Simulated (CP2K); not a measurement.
# revPBE-D3(BJ)/TZV2P-MOLOPT-PBE-GTH (core potential) run of C3H9Ga (trimethylgallium (TMGa))

Aim: the energy change on altering one bond length of C3H9Ga (trimethylgallium (TMGa)) at revPBE-D3(BJ)/TZV2P-MOLOPT-PBE-GTH (core potential), from 2 runs. 

The calculation is run with CP2K 2026.2.

## 1. The structure to begin with

The species is C3H9Ga (13 atoms), meant as a singlet with charge 0. As SMILES, `C[Ga](C)C`. The coordinates come from a PBE0-D4/def2-TZVP relaxation.

Bond lengths: C1–Ga2 1.976 Å, Ga2–C3 1.976 Å, Ga2–C4 1.976 Å, C1–H5 1.092 Å, C1–H6 1.096 Å, C1–H7 1.092 Å, C3–H8 1.092 Å, C3–H9 1.092 Å, C3–H10 1.096 Å, C4–H11 1.092 Å, C4–H12 1.096 Å, C4–H13 1.092 Å. Some angles: C1–Ga2–C3 119.7°, C1–Ga2–C4 120.1°, C3–Ga2–C4 120.1°, Ga2–C1–H5 111.9°, Ga2–C1–H6 109.2°, Ga2–C1–H7 112.2°, Ga2–C3–H8 111.9°, Ga2–C3–H9 112.2°, Ga2–C3–H10 109.2°, Ga2–C4–H11 112.0°.

## 2. A single-point energy at revPBE-D3(BJ)/TZV2P-MOLOPT-PBE-GTH (core potential)

job.inp reads:

```
&GLOBAL
   PROJECT job
   RUN_TYPE ENERGY
   PRINT_LEVEL MEDIUM
&END GLOBAL

&FORCE_EVAL
   METHOD QS
   &DFT
      BASIS_SET_FILE_NAME BASIS_MOLOPT_UZH
      POTENTIAL_FILE_NAME POTENTIAL_UZH
      CHARGE 0
      MULTIPLICITY 1
      &QS
         METHOD GPW
         EPS_DEFAULT 1.0E-10
      &END QS
      &MGRID
         CUTOFF 400
         REL_CUTOFF 50
         NGRIDS 4
      &END MGRID
      &POISSON
         PERIODIC NONE
         POISSON_SOLVER MULTIPOLE
      &END POISSON
      &SCF
         SCF_GUESS ATOMIC
         EPS_SCF 1.0E-06
         MAX_SCF 80
         ADDED_MOS 10
         &DIAGONALIZATION
            ALGORITHM STANDARD
         &END DIAGONALIZATION
         &MIXING
            METHOD PULAY_MIXING
            ALPHA 0.3
            NBUFFER 8
         &END MIXING
      &END SCF
      &XC
         &XC_FUNCTIONAL
            &PBE
               PARAMETRIZATION REVPBE
            &END PBE
         &END XC_FUNCTIONAL
         &VDW_POTENTIAL
            POTENTIAL_TYPE PAIR_POTENTIAL
            &PAIR_POTENTIAL
               TYPE DFTD3(BJ)
               PARAMETER_FILE_NAME dftd3.dat
               REFERENCE_FUNCTIONAL revPBE
               R_CUTOFF 15
            &END PAIR_POTENTIAL
         &END VDW_POTENTIAL
      &END XC
      &PRINT
         &MOMENTS
            PERIODIC F
            REFERENCE COM
            MAX_MOMENT 1
         &END MOMENTS
         &MO ON
            ENERGIES T
            OCCUPATION_NUMBERS T
            NDIGITS 6
            &EACH
               QS_SCF 0
            &END EACH
            ADD_LAST NUMERIC
         &END MO
         &HIRSHFELD OFF
         &END HIRSHFELD
      &END PRINT
   &END DFT
   &SUBSYS
      &CELL
         ABC [angstrom] 11.1 11.9 11.3
         PERIODIC NONE
      &END CELL
      &COORD
         C     -0.386610     1.662740    -0.990030
         Ga     0.030950    -0.015220    -0.033330
         C      1.404300    -0.017040     1.387570
         C     -0.984810    -1.662120    -0.433110
         H      0.495980     2.295540    -1.105570
         H     -1.118900     2.235600    -0.410630
         H     -0.822360     1.479540    -1.974110
         H      2.207150     0.693340     1.179140
         H      1.838150    -1.007150     1.540450
         H      0.944020     0.286540     2.334210
         H     -1.317660    -1.695390    -1.472580
         H     -1.882270    -1.692900     0.194460
         H     -0.407960    -2.563490    -0.216480
      &END COORD
      &TOPOLOGY
         &CENTER_COORDINATES
         &END CENTER_COORDINATES
      &END TOPOLOGY
      &KIND C
         BASIS_SET TZV2P-MOLOPT-PBE-GTH-q4
         POTENTIAL GTH-PBE-q4
      &END KIND
      &KIND Ga
         BASIS_SET TZV2P-MOLOPT-PBE-GTH-q13
         POTENTIAL GTH-PBE-q13
      &END KIND
      &KIND H
         BASIS_SET TZV2P-MOLOPT-PBE-GTH-q1
         POTENTIAL GTH-PBE-q1
      &END KIND
   &END SUBSYS
&END FORCE_EVAL
```

Run with:

```console
OMP_NUM_THREADS=1 cp2k.psmp -i job.inp -o job.out
```

Log:

```text
CP2K| version string:                                       CP2K version 2026.2
[...]
 GLOBAL| Method name                                                        CP2K
[...]
 GLOBAL| Run type                                                         ENERGY
[...]
 DFT| Spin restricted Kohn-Sham (RKS) calculation                            RKS
 DFT| Multiplicity                                                             1
[...]
 DFT| Charge                                                                   0
[...]
 FUNCTIONAL| PBE:
[...]
 QS| Method:                                                                 GPW
[...]
 QS| Density cutoff [a.u.]:                                                200.0
[...]
 QS| Relative density cutoff [a.u.]:                                        25.0
[...]
                             - Atoms:                                         13
[...]
                             - Spherical basis functions:                    254
[...]
 Number of electrons:                                                         34
[...]
     1 NoMix/Diag. 0.30E+00    1.6     1.35959813       -96.2755478815 -9.63E+01
[...]
    20 Pulay/Diag. 0.30E+00    1.9     0.00000098       -97.0928984292  4.29E-07
  *** SCF run converged in    20 steps ***
[...]
  Overlap energy of the core charge distribution:               0.00000267868558
  Self energy of the core charge distribution:               -149.94575917989499
  Core Hamiltonian energy:                                     46.32593585328777
  Hartree energy:                                              25.30989581648660
  Exchange-correlation energy:                                -18.76394683744297
  Dispersion energy:                                           -0.01902676027721
  Total energy:                                               -97.09289842915523
[...]
                     Mulliken Population Analysis
 #  Atom  Element  Kind  Atomic population                           Net charge
       1     C        1          4.007294                             -0.007294
       2     Ga       2         12.898838                              0.101162
       3     C        1          4.010183                             -0.010183
       4     C        1          4.006290                             -0.006290
       5     H        3          1.006902                             -0.006902
       6     H        3          1.013893                             -0.013893
       7     H        3          1.005462                             -0.005462
       8     H        3          1.005424                             -0.005424
       9     H        3          1.005826                             -0.005826
      10     H        3          1.013895                             -0.013895
      11     H        3          1.006822                             -0.006822
      12     H        3          1.013088                             -0.013088
[...]
 ENERGY| Total FORCE_EVAL ( QS ) energy [hartree]            -97.092898429155227
[...]
```

Run time: 41 s. Hardware: 1 thread of Arm Neoverse V2, shared host; peak memory 1.8 GiB.

## 3. The distorted shape, same level

gas.inp reads:

```
&GLOBAL
 PROJECT_NAME gas
 RUN_TYPE ENERGY
 PRINT_LEVEL MEDIUM
&END GLOBAL

&FORCE_EVAL
 METHOD QUICKSTEP
 &DFT
  BASIS_SET_FILE_NAME BASIS_MOLOPT_UZH
  POTENTIAL_FILE_NAME POTENTIAL_UZH
  &QS
   METHOD GPW
   EPS_DEFAULT 1.0E-10
  &END QS
  &MGRID
   CUTOFF 400
   REL_CUTOFF 50
   NGRIDS 4
  &END MGRID
  &POISSON
   PERIODIC NONE
   POISSON_SOLVER MULTIPOLE
  &END POISSON
  &SCF
   SCF_GUESS ATOMIC
   EPS_SCF 1.0E-06
   MAX_SCF 30
   &OT
    MINIMIZER DIIS
    PRECONDITIONER FULL_ALL
   &END OT
   &OUTER_SCF
    EPS_SCF 1.0E-06
    MAX_SCF 10
   &END OUTER_SCF
  &END SCF
  &XC
   &XC_FUNCTIONAL
    &PBE
     PARAMETRIZATION REVPBE
    &END PBE
   &END XC_FUNCTIONAL
   &VDW_POTENTIAL
    POTENTIAL_TYPE PAIR_POTENTIAL
    &PAIR_POTENTIAL
     TYPE DFTD3(BJ)
     PARAMETER_FILE_NAME dftd3.dat
     REFERENCE_FUNCTIONAL revPBE
     R_CUTOFF 15
    &END PAIR_POTENTIAL
   &END VDW_POTENTIAL
  &END XC
  &PRINT
   &MOMENTS
    PERIODIC F
    REFERENCE COM
    MAX_MOMENT 1
   &END MOMENTS
   &MO_CUBES
    NLUMO 5
    NHOMO -1
    WRITE_CUBE F
   &END MO_CUBES
   &HIRSHFELD OFF
   &END HIRSHFELD
  &END PRINT
 &END DFT
 &SUBSYS
  &CELL
   ABC 11.2 11.9 11.3
   PERIODIC NONE
  &END CELL
  &COORD
   C     -0.251975     1.667358    -1.084177
   Ga     0.165585    -0.010602    -0.127477
   C      1.538935    -0.012422     1.293423
   C     -0.850175    -1.657502    -0.527257
   H      0.630615     2.300158    -1.199717
   H     -0.984265     2.240218    -0.504777
   H     -0.687725     1.484158    -2.068257
   H      2.341785     0.697958     1.084993
   H      1.972785    -1.002532     1.446303
   H      1.078655     0.291158     2.240063
   H     -1.183025    -1.690772    -1.566727
   H     -1.882270    -1.692900     0.194460
   H     -0.273325    -2.558872    -0.310627
  &END COORD
  &TOPOLOGY
   &CENTER_COORDINATES
   &END CENTER_COORDINATES
  &END TOPOLOGY
  &KIND C
   BASIS_SET TZV2P-MOLOPT-PBE-GTH-q4
   POTENTIAL GTH-PBE-q4
  &END KIND
  &KIND Ga
   BASIS_SET TZV2P-MOLOPT-PBE-GTH-q13
   POTENTIAL GTH-PBE-q13
  &END KIND
  &KIND H
   BASIS_SET TZV2P-MOLOPT-PBE-GTH-q1
   POTENTIAL GTH-PBE-q1
  &END KIND
 &END SUBSYS
&END FORCE_EVAL
```

Run with:

```console
OMP_NUM_THREADS=1 cp2k.psmp gas.inp > gas.out
```

Log, shortened:

```text
CP2K| version string:                                       CP2K version 2026.2
[...]
 GLOBAL| Method name                                                        CP2K
[...]
 GLOBAL| Run type                                                         ENERGY
[...]
 DFT| Spin restricted Kohn-Sham (RKS) calculation                            RKS
 DFT| Multiplicity                                                             1
[...]
 DFT| Charge                                                                   0
[...]
 FUNCTIONAL| PBE:
[...]
 QS| Method:                                                                 GPW
[...]
 QS| Density cutoff [a.u.]:                                                200.0
[...]
 QS| Relative density cutoff [a.u.]:                                        25.0
[...]
                             - Atoms:                                         13
[...]
                             - Spherical basis functions:                    254
[...]
 Number of electrons:                                                         34
[...]
     1 OT DIIS     0.15E+00    1.6     0.14864183       -93.1902758105 -9.32E+01
[...]
    27 OT DIIS     0.15E+00    1.7     0.00000086       -97.0815515542 -1.01E-09
  *** SCF run converged in    27 steps ***
[...]
  Overlap energy of the core charge distribution:               0.00000240423604
  Self energy of the core charge distribution:               -149.94575917989499
  Core Hamiltonian energy:                                     46.18711380934928
  Hartree energy:                                              25.41016354982145
  Exchange-correlation energy:                                -18.71406718396063
  Dispersion energy:                                           -0.01900495371308
  Total energy:                                               -97.08155155416193
[...]
                     Mulliken Population Analysis
 #  Atom  Element  Kind  Atomic population                           Net charge
       1     C        1          4.007250                             -0.007250
       2     Ga       2         12.894060                              0.105940
       3     C        1          4.009266                             -0.009266
[...]
 HOMO - LUMO gap [eV] :    4.919599
 ENERGY| Total FORCE_EVAL ( QS ) energy [hartree]            -97.081551554161933
[...]
```

Run time: 50 s. Hardware: 1 thread of Arm Neoverse V2, shared host; peak memory 1 GiB.

## 4. Results

Level: revPBE-D3(BJ)/TZV2P-MOLOPT-PBE-GTH (core potential).

```
                                                          quantity          value
                                         first shape: total energy   -97.09290 Eh
                                        first shape: dipole moment         0.05 D
                                          first shape: HOMO energy       -6.12 eV
                                          first shape: LUMO energy       -1.19 eV
                                        first shape: HOMO–LUMO gap        4.93 eV
                                    first shape: dispersion energy  -49.95 kJ/mol
                                     distorted shape: total energy   -97.08155 Eh
                                    distorted shape: dipole moment         0.08 D
                                      distorted shape: HOMO energy       -6.13 eV
                                      distorted shape: LUMO energy       -1.21 eV
                                    distorted shape: HOMO–LUMO gap        4.92 eV
                                distorted shape: dispersion energy  -49.90 kJ/mol
energy change with the C4–H12 bond stretched from 1.096 to 1.260 Å       0.309 eV
```

**Reading.** With the C4–H12 bond stretched from 1.096 to 1.260 Å the energy rises by 0.31 eV (29.8 kJ/mol). The first shape isn't relaxed at this level, so the change isn't measured from a minimum.
